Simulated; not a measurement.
**TiC3: one candidate structure**

Where does TiC3 go from the start given, Cu3Au (L1_2) type (Pm-3m, No. 221)?

Program: an electronic-structure code. Level of theory: DFT r2SCAN, scalar-relativistic, plane waves, PAW. These are calculated values, not measurements.

1 further run of the same task is left out (it didn't finish).

## 1. The starting structure

It takes space group Pm-3m (No. 221, cubic). Conventional cell: a = 3.314 Å, b = 3.314 Å, c = 3.314 Å, α = 90.00°, β = 90.00°, γ = 90.00°. Around Ti (site symmetry m-3m) lie 12 C at 2.34 Å. Around C (site symmetry 4/mmm) lie 4 Ti at 2.34 Å and 8 C at 2.34 Å.

As a file:

```xyz
4
Lattice="3.3140 0.0000 0.0000 0.0000 3.3140 0.0000 0.0000 0.0000 3.3140" Properties=species:S:1:pos:R:3 pbc="T T T"
Ti    0.0000    0.0000    0.0000
C     0.0000    1.6570    1.6570
C     1.6570    0.0000    1.6570
C     1.6570    1.6570    0.0000
```

## 2. A first look at the start

The input, input.yaml:

```yaml
crystal:
  lattice:
    - [3.3139704858, 0.0, 0.0]
    - [0.0, 3.3139704858, 0.0]
    - [0.0, 0.0, 3.3139704858]
  atoms:
    - { symbol: Ti, position: [0.0, 0.0, 0.0] }
    - { symbol: C, position: [0.0, 0.5, 0.5] }
    - { symbol: C, position: [0.5, 0.0, 0.5] }
    - { symbol: C, position: [0.5, 0.5, 0.0] }
basis:
  ecutwfc: 500
kpoints:
  mp_grid: { grid: [6, 6, 6] }
hamiltonian:
  xc: r2scan
scf:
  occupations: { method: gaussian, width: 0.1 }
  lower_state_search: "off"
output:
  forces: true
  stress: true
  eigenvalues: true
```

Started as:

```
$ dft run input.yaml --threads 1 --pin off --max-ram 2560MiB --backend cpu --events-out ev --progress --plain --runs-dir out
```

Log, cut to the lines that bear on the results:

```text
Warning: RAYON_NUM_THREADS=1 ignored (pool sized by the plan → 1); use --threads N
[...]
Pseudopotentials: kind: paw
Pseudopotential: Ti, paw, valence charge 12, recommended cutoff 500 eV (meta_gga), Ti.paw
Pseudopotential: C, paw, valence charge 4, recommended cutoff 500 eV (meta_gga), C.paw
Functional definition: r2SCAN
[...]
Crystal: 4 atoms, lattice volume = 36.395 Å³
Basis set: ecut = 500 eV, 925 PW (Γ), exchange–correlation on 100×100×100 points (64 copies of the dense FFT grid, shifted against one another)
Bands: 16, of which v1, the nominal top of the filled ones, is band 12 counted from 1 (11 counted from 0)
Symmetry: 48 space group operations
Space group: Pm-3m (ITA 221), of the structure as read, at distance tolerance 3.3e-5 Å
k-points: 20 of 216
[...]
SCF iter   1: F=-3251.283263 eV  HF=-3251.335563 eV  |F-HF|=5.23e-2  |Δ(HF+E_count)|=         —  Δρ=1.80e-2  dr2=1.51e-1  dr2_τ=5.92e-2  ethr=1.77e-3  ⟨swp⟩=4.9  Hψ=1560  notcnv=0
[...]
SCF iter   7: F=-3251.394694 eV  HF=-3251.394694 eV  |F-HF|=5.83e-9  |Δ(HF+E_count)|=   5.06e-9  Δρ=3.70e-6  dr2=8.04e-9  dr2_τ=1.04e-10  ethr=4.17e-10  ⟨swp⟩=5.5  Hψ=1232  notcnv=0
[...]
SCF converged after 7 iterations
Free energy (F): -3251.394694 eV
[...]
E sigma→0 (E₀):  -3251.388263 eV
Entropy (-TS):   -0.012861 eV (-3.215 meV/atom)
Fermi energy:    12.764771 eV
[...]
--- Forces (eV/Å), atoms counted from 1 ---
  atom   1  Ti    -0.00000000    -0.00000000     0.00000000
  atom   2  C      0.00000000    -0.00000000    -0.00000000
  atom   3  C      0.00000000    -0.00000000    -0.00000000
  atom   4  C      0.00000000    -0.00000000     0.00000000
[...]
--- Stress (GPa, compression-positive) ---
      -18.745380       0.000000      -0.000000
       -0.000000     -18.745380       0.000000
        0.000000       0.000000     -18.745380
  P = ⅓ Tr σ = -18.7454 GPa (-187.454 kbar)
--- Band table (eV; the first three rows and the last of 20) ---
  k-point 0: bands = ["-47.3800", "-22.5169", "-22.5169", "-22.5169", "-3.9245", "4.7530", "4.7530", "7.8801", "7.8801", "7.8801", "13.6444", "13.6444", "13.6444", "13.8466", "13.8466", "13.8466"]
[...]
```

It took 5.7 s on 1 thread of AMD EPYC 7R43 (Zen 3), shared host; peak memory 0.41 GiB.

The probe gives pressure -18.7 GPa, largest force 0.00 eV/Å, gap on this mesh none (metal). With stress or forces this large, a rough relaxation on a coarse mesh goes ahead of the careful one.

## 3. A loose first relaxation

input.yaml: that of step 2 with these lines changed.

```diff
@@ -23 +23,6 @@
   eigenvalues: true
+relax:
+  adjacent_minimum: "off"
+  f_tol: 0.04
+  max_steps: 70
+  cell: { stress_tol: 0.4 }
```

Started as:

```
$ dft run input.yaml --threads 1 --pin off --max-ram 2560MiB --backend cpu --events-out ev --progress --plain --runs-dir out
```

Log:

```text
Warning: RAYON_NUM_THREADS=1 ignored (pool sized by the plan → 1); use --threads N
Engine: dft, x86_64-unknown-linux-gnu
[... 4 set-up lines as earlier in the session ...]
  parameter k0 = 0.174
  parameter k1 = 0.065
  parameter a1 = 4.9479
  exchange = r2scan_x(k0 = k0, k1 = k1, a1 = a1)
  correlation = r2scan_c
Crystal: 4 atoms, lattice volume = 36.395 Å³
Basis set: ecut = 500 eV, 925 PW (Γ), exchange–correlation on 100×100×100 points (64 copies of the dense FFT grid, shifted against one another)
Bands: 16, of which v1, the nominal top of the filled ones, is band 12 counted from 1 (11 counted from 0)
[... 2 set-up lines as earlier in the session ...]
k-points: 20 of 216
Non-local potential: Ti, projectors of the file, l = 0: 3, l = 1: 2, l = 2: 3, l = 3: 1
Non-local potential: C, projectors of the file, l = 0: 2, l = 1: 2, l = 2: 1
PAW form: soft (Blöchl's): semilocal exchange-correlation on the pseudo side does not see the compensation charge
PAW frozen core: Ti, regenerated for the run's functional (the file was generated under x = pbe(κ = 0.804, μ = 0.2195149727645171), c = pbe(β = 0.06672455060314922))
PAW frozen core: C, regenerated for the run's functional (the file was generated under x = pbe(κ = 0.804, μ = 0.2195149727645171), c = pbe(β = 0.06672455060314922))
PAW one-centre angular grid: Ti, 590 points (default); XC on 160 Gauss nodes
PAW one-centre angular grid: C, 302 points (default); XC on 239 of its mesh's 2573 points in the sphere
Initial density: superposition of atomic densities (neutral atoms: chi_scale 0, normalization atom), corrected by the library's trained network
Initial wavefunctions: pseudopotential atomic-orbital guess
Functional: x = r2scan, c = r2scan; τ floored in thin density (d = 2e-4 eV/Å³)
SCF iter   1: F=-3251.283263 eV  HF=-3251.335563 eV  |F-HF|=5.23e-2  |Δ(HF+E_count)|=         —  Δρ=1.80e-2  dr2=1.51e-1  dr2_τ=5.92e-2  ethr=1.77e-3  ⟨swp⟩=4.9  Hψ=1560  notcnv=0
preconditioner: auto → none  [metal: Δε(μ)=0.044 eV  Ē_g=8.261 eV  σ=0.100 eV  W_gap=0.24  n_scr=6 (ndim 8)  ℏωp=24.6 eV  f_vac=0.000  D(μ)=2.79/eV (n_scr^D=26)  sad-step TF]
SCF iter   2: F=-3251.393385 eV  HF=-3251.392962 eV  |F-HF|=4.23e-4  |Δ(HF+E_count)|=   5.74e-2  Δρ=5.51e-3  dr2=4.84e-3  dr2_τ=3.48e-3  ethr=6.30e-4  ⟨swp⟩=2.8  Hψ=823  notcnv=0  defer=5
SCF iter   3: F=-3251.394600 eV  HF=-3251.394129 eV  |F-HF|=4.71e-4  |Δ(HF+E_count)|=   1.17e-3  Δρ=2.60e-3  dr2=9.79e-4  dr2_τ=9.01e-5  ethr=2.02e-5  ⟨swp⟩=2.5  Hψ=598  notcnv=0  defer=5
SCF iter   4: F=-3251.394635 eV  HF=-3251.394699 eV  |F-HF|=6.41e-5  |Δ(HF+E_count)|=   5.70e-4  Δρ=4.49e-4  dr2=8.78e-5  dr2_τ=6.89e-6  ethr=4.08e-6  ⟨swp⟩=2.9  Hψ=612  notcnv=0  defer=5
SCF iter   5: F=-3251.394688 eV  HF=-3251.394695 eV  |F-HF|=6.27e-6  |Δ(HF+E_count)|=   4.36e-6  Δρ=1.30e-4  dr2=7.91e-6  dr2_τ=5.02e-7  ethr=3.66e-7  ⟨swp⟩=2.1  Hψ=440  notcnv=0  defer=5
SCF iter   6: F=-3251.394694 eV  HF=-3251.394694 eV  |F-HF|=9.34e-8  |Δ(HF+E_count)|=   6.32e-7  Δρ=1.99e-5  dr2=1.50e-7  dr2_τ=4.02e-9  ethr=3.30e-8  ⟨swp⟩=1.9  Hψ=390  notcnv=0  defer=5
SCF iter   7: F=-3251.394694 eV  HF=-3251.394694 eV  |F-HF|=5.91e-9  |Δ(HF+E_count)|=   4.94e-9  Δρ=3.72e-6  dr2=8.13e-9  dr2_τ=1.06e-10  ethr=4.17e-10  ⟨swp⟩=5.5  Hψ=1241  notcnv=0
SCF 1 converged in 7 iterations: F = -3251.394694 eV  dr2 = 8.13e-9
relax step   1: F+E_penalty+E_count = -3251.39469407 eV  Δ(F+E_penalty+E_count) = +0.000e0 eV  max|allowed force component| = 1.772e-29 eV/Å  Δτ_max = 0.0000 Å  P = -18.745 GPa  Ω = 36.395 Å³  (7 SCF iters, dr2 threshold 1.00e-7 eV, accepted)
Crystal: 4 atoms, lattice volume = 33.413 Å³
Basis set: ecut = 500 eV, 847 PW (Γ), exchange–correlation on 100×100×100 points (64 copies of the dense FFT grid, shifted against one another)
Initial density: handed on by an earlier stage of this run
Initial wavefunctions: those handed on with the density
iter 1 solved again at ethr=3.19e-5 eV; its pass at ethr=3.10e-3 eV (dr2=7.67e-3 eV) is discarded
SCF iter   1: F=-3251.608534 eV  HF=-3251.463302 eV  |F-HF|=1.45e-1  |Δ(HF+E_count)|=         —  Δρ=3.91e-3  dr2=7.70e-3  dr2_τ=9.13e-2  ethr=3.19e-5  ⟨swp⟩=1.3  Hψ=2393  notcnv=0
preconditioner: auto → none  [metal: Δε(μ)=0.043 eV  Ē_g=8.670 eV  σ=0.100 eV  W_gap=0.23  n_scr=6 (ndim 8)  ℏωp=25.7 eV  f_vac=0.000  D(μ)=2.47/eV (n_scr^D=26)]
SCF iter   2: F=-3251.605241 eV  HF=-3251.620853 eV  |F-HF|=1.56e-2  |Δ(HF+E_count)|=   1.58e-1  Δρ=6.62e-3  dr2=1.97e-2  dr2_τ=9.80e-4  ethr=3.19e-5  ⟨swp⟩=2.0  Hψ=721  notcnv=0  recentre
SCF iter   3: F=-3251.618022 eV  HF=-3251.617851 eV  |F-HF|=1.72e-4  |Δ(HF+E_count)|=   3.00e-3  Δρ=2.73e-3  dr2=2.35e-3  dr2_τ=4.13e-5  ethr=3.19e-5  ⟨swp⟩=2.4  Hψ=649  notcnv=0
SCF iter   4: F=-3251.615980 eV  HF=-3251.618919 eV  |F-HF|=2.94e-3  |Δ(HF+E_count)|=   1.07e-3  Δρ=2.59e-3  dr2=3.66e-3  dr2_τ=2.25e-4  ethr=9.79e-6  ⟨swp⟩=2.0  Hψ=558  notcnv=0
SCF iter   5: F=-3251.618295 eV  HF=-3251.618439 eV  |F-HF|=1.44e-4  |Δ(HF+E_count)|=   4.81e-4  Δρ=7.14e-4  dr2=2.19e-4  dr2_τ=8.36e-6  ethr=9.79e-6  ⟨swp⟩=1.9  Hψ=466  notcnv=0
SCF iter   6: F=-3251.618404 eV  HF=-3251.618412 eV  |F-HF|=7.95e-6  |Δ(HF+E_count)|=   2.70e-5  Δρ=1.75e-4  dr2=1.41e-5  dr2_τ=6.51e-7  ethr=9.11e-7  ⟨swp⟩=2.2  Hψ=453  notcnv=0
SCF iter   7: F=-3251.618409 eV  HF=-3251.618412 eV  |F-HF|=3.24e-6  |Δ(HF+E_count)|=   4.10e-7  Δρ=1.01e-4  dr2=4.89e-6  dr2_τ=1.22e-7  ethr=5.86e-8  ⟨swp⟩=1.1  Hψ=322  notcnv=0
SCF iter   8: F=-3251.618411 eV  HF=-3251.618412 eV  |F-HF|=5.44e-7  |Δ(HF+E_count)|=   3.00e-7  Δρ=4.24e-5  dr2=8.54e-7  dr2_τ=2.33e-8  ethr=2.04e-8  ⟨swp⟩=1.6  Hψ=348  notcnv=0
SCF iter   9: F=-3251.618412 eV  HF=-3251.618412 eV  |F-HF|=3.51e-8  |Δ(HF+E_count)|=   4.18e-8  Δρ=1.07e-5  dr2=5.51e-8  dr2_τ=1.50e-9  ethr=1.67e-9  ⟨swp⟩=4.0  Hψ=1100  notcnv=0
SCF 2 converged in 9 iterations: F = -3251.618412 eV  dr2 = 5.51e-8
relax step   2: F+E_penalty+E_count = -3251.61841193 eV  Δ(F+E_penalty+E_count) = -2.237e-1 eV  max|allowed force component| = 2.301e-30 eV/Å  Δτ_max = 0.0000 Å  P = -4.123 GPa  Ω = 33.413 Å³  energy of the carried Pulay correction = +1.079e-3 eV  (9 SCF iters, dr2 threshold 4.00e-7 eV, accepted)
Crystal: 4 atoms, lattice volume = 32.659 Å³
Basis set: ecut = 500 eV, 799 PW (Γ), exchange–correlation on 100×100×100 points (64 copies of the dense FFT grid, shifted against one another)
iter 1 solved again at ethr=3.33e-6 eV; its pass at ethr=3.10e-3 eV (dr2=7.98e-4 eV) is discarded
SCF iter   1: F=-3251.626043 eV  HF=-3251.615647 eV  |F-HF|=1.04e-2  |Δ(HF+E_count)|=         —  Δρ=1.19e-3  dr2=7.44e-4  dr2_τ=7.19e-3  ethr=3.33e-6  ⟨swp⟩=2.0  Hψ=2324  notcnv=0
preconditioner: auto → none  [insulator: Δε(μ)=0.108 eV  Ē_g=8.804 eV  σ=0.100 eV  W_gap=0.55  n_scr=6 (ndim 8)  ℏωp=26.0 eV  f_vac=0.000  D(μ)=2.01/eV (n_scr^D=18)  ε∞_Penn≈9.7]
SCF iter   2: F=-3251.625500 eV  HF=-3251.627136 eV  |F-HF|=1.64e-3  |Δ(HF+E_count)|=   1.15e-2  Δρ=2.15e-3  dr2=2.02e-3  dr2_τ=1.05e-4  ethr=3.10e-6  ⟨swp⟩=2.0  Hψ=644  notcnv=0  recentre
SCF iter   3: F=-3251.626826 eV  HF=-3251.626814 eV  |F-HF|=1.19e-5  |Δ(HF+E_count)|=   3.22e-4  Δρ=8.49e-4  dr2=2.12e-4  dr2_τ=3.17e-6  ethr=3.10e-6  ⟨swp⟩=2.4  Hψ=587  notcnv=0
SCF iter   4: F=-3251.626760 eV  HF=-3251.626878 eV  |F-HF|=1.18e-4  |Δ(HF+E_count)|=   6.45e-5  Δρ=5.35e-4  dr2=1.65e-4  dr2_τ=1.11e-5  ethr=8.84e-7  ⟨swp⟩=2.0  Hψ=467  notcnv=0
SCF iter   5: F=-3251.626831 eV  HF=-3251.626869 eV  |F-HF|=3.80e-5  |Δ(HF+E_count)|=   9.19e-6  Δρ=3.53e-4  dr2=5.49e-5  dr2_τ=1.95e-6  ethr=6.89e-7  ⟨swp⟩=1.1  Hψ=323  notcnv=0
SCF iter   6: F=-3251.626861 eV  HF=-3251.626861 eV  |F-HF|=9.36e-8  |Δ(HF+E_count)|=   7.50e-6  Δρ=2.46e-5  dr2=2.16e-7  dr2_τ=9.17e-9  ethr=1.67e-9  ⟨swp⟩=4.0  Hψ=1488  notcnv=0
SCF 3 converged in 6 iterations: F = -3251.626861 eV  dr2 = 2.16e-7
relax step   3: F+E_penalty+E_count = -3251.62686140 eV  Δ(F+E_penalty+E_count) = -8.449e-3 eV  max|allowed force component| = 9.902e-31 eV/Å  Δτ_max = 0.0000 Å  P = +0.757 GPa  Ω = 32.659 Å³  energy of the carried Pulay correction = +1.367e-3 eV  (6 SCF iters, dr2 threshold 4.00e-7 eV, accepted)
Crystal: 4 atoms, lattice volume = 32.773 Å³
iter 1 solved again at ethr=1.01e-7 eV; its pass at ethr=3.10e-3 eV (dr2=2.42e-5 eV) is discarded
SCF iter   1: F=-3251.627057 eV  HF=-3251.626820 eV  |F-HF|=2.37e-4  |Δ(HF+E_count)|=         —  Δρ=1.87e-4  dr2=2.02e-5  dr2_τ=1.74e-4  ethr=1.01e-7  ⟨swp⟩=2.0  Hψ=2141  notcnv=0
preconditioner: auto → none  [insulator: Δε(μ)=0.102 eV  Ē_g=8.772 eV  σ=0.100 eV  W_gap=0.53  n_scr=6 (ndim 8)  ℏωp=25.9 eV  f_vac=0.000  D(μ)=2.12/eV (n_scr^D=26)  ε∞_Penn≈9.7]
SCF iter   2: F=-3251.627038 eV  HF=-3251.627087 eV  |F-HF|=4.88e-5  |Δ(HF+E_count)|=   2.67e-4  Δρ=3.63e-4  dr2=5.86e-5  dr2_τ=3.16e-6  ethr=8.42e-8  ⟨swp⟩=2.0  Hψ=564  notcnv=0  recentre
SCF iter   3: F=-3251.627077 eV  HF=-3251.627077 eV  |F-HF|=2.36e-7  |Δ(HF+E_count)|=   9.38e-6  Δρ=1.05e-4  dr2=3.01e-6  dr2_τ=6.27e-8  ethr=8.42e-8  ⟨swp⟩=2.4  Hψ=500  notcnv=0
SCF iter   4: F=-3251.627076 eV  HF=-3251.627078 eV  |F-HF|=1.96e-6  |Δ(HF+E_count)|=   1.03e-6  Δρ=7.36e-5  dr2=2.55e-6  dr2_τ=1.94e-7  ethr=1.25e-8  ⟨swp⟩=2.0  Hψ=478  notcnv=0
SCF iter   5: F=-3251.627078 eV  HF=-3251.627078 eV  |F-HF|=1.62e-7  |Δ(HF+E_count)|=   3.88e-7  Δρ=2.41e-5  dr2=2.37e-7  dr2_τ=9.35e-9  ethr=1.67e-9  ⟨swp⟩=3.0  Hψ=1077  notcnv=0
SCF 4 converged in 5 iterations: F = -3251.627078 eV  dr2 = 2.37e-7
relax step   4: F+E_penalty+E_count = -3251.62707769 eV  Δ(F+E_penalty+E_count) = -2.163e-4 eV  max|allowed force component| = 1.835e-30 eV/Å  Δτ_max = 0.0000 Å  P = -0.027 GPa  Ω = 32.773 Å³  energy of the carried Pulay correction = +1.323e-3 eV  (5 SCF iters, dr2 threshold 4.00e-7 eV, accepted)
Basis set: ecut = 500 eV, 847 PW (Γ), exchange–correlation on 96×96×96 points (64 copies of the dense FFT grid, shifted against one another)
Initial wavefunctions: pseudopotential atomic-orbital guess (no wavefunctions were taken with the density)
iter 1 solved again at ethr=3.69e-8 eV; its pass at ethr=3.10e-3 eV (dr2=8.86e-6 eV) is discarded
SCF iter   1: F=-3251.625815 eV  HF=-3251.625809 eV  |F-HF|=6.66e-6  |Δ(HF+E_count)|=         —  Δρ=1.91e-4  dr2=1.46e-6  dr2_τ=1.12e-5  ethr=3.69e-8  ⟨swp⟩=3.0  Hψ=2475  notcnv=0
preconditioner: auto → none  [insulator: Δε(μ)=0.102 eV  Ē_g=8.773 eV  σ=0.100 eV  W_gap=0.53  n_scr=6 (ndim 8)  ℏωp=25.9 eV  f_vac=0.000  D(μ)=2.12/eV (n_scr^D=26)  ε∞_Penn≈9.7]
SCF iter   2: F=-3251.625815 eV  HF=-3251.625814 eV  |F-HF|=1.03e-6  |Δ(HF+E_count)|=   4.95e-6  Δρ=1.01e-4  dr2=7.92e-7  dr2_τ=3.88e-7  ethr=6.10e-9  ⟨swp⟩=2.0  Hψ=489  notcnv=0
SCF iter   3: F=-3251.625814 eV  HF=-3251.625815 eV  |F-HF|=7.21e-7  |Δ(HF+E_count)|=   1.28e-6  Δρ=7.01e-5  dr2=1.32e-6  dr2_τ=2.00e-7  ethr=3.30e-9  ⟨swp⟩=2.0  Hψ=543  notcnv=0
SCF iter   4: F=-3251.625815 eV  HF=-3251.625815 eV  |F-HF|=1.18e-8  |Δ(HF+E_count)|=   2.03e-7  Δρ=1.02e-5  dr2=1.43e-8  dr2_τ=3.30e-9  ethr=3.30e-9  ⟨swp⟩=2.2  Hψ=469  notcnv=0
SCF iter   5: F=-3251.625815 eV  HF=-3251.625815 eV  |F-HF|=5.24e-10  |Δ(HF+E_count)|=   1.55e-8  Δρ=9.81e-7  dr2=5.97e-11  dr2_τ=1.15e-10  ethr=1.07e-11  ⟨swp⟩=2.9  Hψ=1201  notcnv=0
SCF 5 converged in 5 iterations: F = -3251.625815 eV  dr2 = 5.97e-11
relax step   5: F+E_penalty+E_count = -3251.62581501 eV  Δ(F+E_penalty+E_count) = +1.263e-3 eV  max|allowed force component| = 1.917e-30 eV/Å  Δτ_max = 0.0000 Å  P = -0.030 GPa  Ω = 32.773 Å³  stress off target by 2.99e-2 GPa  SCF on the basis re-selected at this cell (its energy is not comparable with the rows above)  (5 SCF iters)
basis re-selected at this cell: Δ(F+E_penalty+E_count) = +1.263e-3 eV, ΔP = -0.003 GPa vs the last step (what re-selecting the basis moved, of the pressure what is left beyond the Pulay correction that the steps carried, after the strain that the cell walked since its last selection, with what the two solves' SCF thresholds leave and, on support functions, any second-order correction that the steps lacked; it is no measure of the basis error at this ecutwfc). The dense FFT grid was sized anew with the basis: this SCF ran on 24×24×24 points, the steps before it on 25×25×25, so part of this shift can come from that change (see relax.cell in the input reference). This SCF's stress stands 2.99e-2 GPa from its target on what of the cell is left free (relax.cell.stress_tol is 4.00e-1 GPa) and its largest allowed force component is 1.92e-30 eV/Å (relax.f_tol is 4.00e-2 eV/Å): within both
SCF converged after 5 iterations
Free energy (F): -3251.625815 eV
Harris-Foulkes:  -3251.625815 eV  (|F-HF|=5.24e-10)
Internal energy: -3251.615220 eV  (E = F + TS)
E sigma→0 (E₀):  -3251.620517 eV
Entropy (-TS):   -0.010595 eV (-2.649 meV/atom)
Fermi energy:    14.687499 eV
--- Per-component energies (eV) ---
  E_band       = -91.201533
  E_kinetic    = 521.269256
  E_local      = -888.378342  (includes V_loc(G=0)·N_el)
  E_nonlocal   = 87.658587
  E_hartree    = 344.101601
  E_xc         = -232.874584
  E_vxc        = -326.309972  (∫ρ·V_xc dr)
  E_paw        = -1354.191519  (= ΣΔE_a)
  E_vpaw       = -193.188658  (= ΣTr[D̂ρ^β])
  E_aug_tail   = 0.000086  (compensation charges beyond the density's cutoff)
  E_vtau       = 19.544156  (kinetic-family band-sum trace: ∫τ·v_τ [+ j·A + Jᵃ·Aᵃ] dr)
  E_ewald      = -1728.872527
  E_core_change = -0.327778  (= ΣΔE_core)
  E_smearing   = -0.010595  (= −TS)
  E_closure    = -0.000000  (closes the sum)
  Σ components = -3251.625815   (vs F -3251.625815, Δ=0.00e0)
--- Forces (eV/Å), atoms counted from 1 ---
  atom   1  Ti    -0.00000000    -0.00000000    -0.00000000
  atom   2  C     -0.00000000     0.00000000    -0.00000000
  atom   3  C     -0.00000000     0.00000000     0.00000000
  atom   4  C      0.00000000     0.00000000     0.00000000
  max |Σ_I F_I| component: 7.89e-31 eV/Å
--- Stress (GPa, compression-positive) ---
       -0.029933      -0.000000      -0.000000
       -0.000000      -0.029933      -0.000000
       -0.000000      -0.000000      -0.029933
  P = ⅓ Tr σ = -0.0299 GPa (-0.299 kbar)
--- Band table (eV; the first three rows and the last of 20) ---
  k-point 0: bands = ["-45.3300", "-20.4976", "-20.4976", "-20.4976", "-3.1364", "6.4063", "6.4063", "9.1743", "9.1743", "9.1743", "15.5740", "15.5740", "15.5740", "15.6774", "15.6774", "15.6774"]
  k-point 1: bands = ["-45.3260", "-20.5524", "-20.4911", "-20.4911", "-2.7483", "4.8691", "6.6960", "9.1778", "9.1778", "10.5558", "13.6711", "14.0816", "14.0816", "15.6229", "17.0743", "17.5590"]
  k-point 2: bands = ["-45.3181", "-20.6603", "-20.4779", "-20.4779", "-1.6548", "2.5236", "7.5233", "9.1246", "9.1246", "11.3914", "12.7644", "13.4161", "13.4161", "15.7228", "17.3966", "17.6720"]
  k-point 19: bands = ["-45.2830", "-20.6405", "-20.6405", "-20.6405", "3.0955", "3.0955", "3.0955", "6.1022", "8.3093", "8.3093", "8.3093", "16.7581", "16.7581", "18.1626", "18.1626", "18.1626"]
--- Relaxed structure (4 steps of the walk, 4 accepted, 1 SCFs on fresh bases) ---
  F+E_penalty+E_count = -3251.62581501 eV   max|allowed force component| = 1.917e-30 eV/Å   (the final SCF, on the basis selected at the relaxed cell)
  cell:  # Å, volume = 32.7735 Å³
    - [3.20017772465787, -1.6691392851356043e-33, -6.419766481290786e-35]
    - [-6.419766481290786e-34, 3.2001777246578706, -2.5679065925163143e-34]
    - [-4.493836536903551e-34, -1.925929944387236e-34, 3.2001777246578706]
  atoms:
    - { symbol: Ti, position: [-8.136167578122566e-34, 4.26180206473091e-34, 2.905774135043742e-35] }
    - { symbol: C, position: [8.911040680800962e-34, 0.49999999999999994, 0.49999999999999994] }
    - { symbol: C, position: [0.5, -3.87436551339188e-35, 0.49999999999999994] }
    - { symbol: C, position: [0.5, 0.49999999999999994, 1.0654505161827283e-34] }
```

Wall time 22 s (1 thread of AMD EPYC 7R43 (Zen 3), shared host); peak memory 0.43 GiB.

Relaxation path:

```csv
step,energy from step 1 (eV/cell),largest force component (eV/Å),pressure (GPa),volume (Å³)
1,0.0000,0.0000,-18.75,36.40
2,-0.2237,0.0000,-4.12,33.41
3,-0.2322,0.0000,0.76,32.66
4,-0.2324,0.0000,-0.03,32.77
5,-0.2311,0.0000,-0.03,32.77
```

Step 1 is the start. Step 5 repeats the geometry before it on a plane-wave basis chosen anew for that cell, so its energy need not be comparable with the rows above.

|  | before | after | change |
| --- | --- | --- | --- |
| a (Å) | 3.314 | 3.200 | -3.4 % |
| b (Å) | 3.314 | 3.200 | -3.4 % |
| c (Å) | 3.314 | 3.200 | -3.4 % |
| volume (Å³/atom) | 9.10 | 8.19 | -10.0 % |
| shortest distance (Å) | 2.343 | 2.263 | -3.4 % |
| space group (0.01 Å) | Pm-3m | Pm-3m | same |

The run keeps the 48 symmetry operations of the start, so it could not have lowered the symmetry.

(Continued in part 2 of 2.)
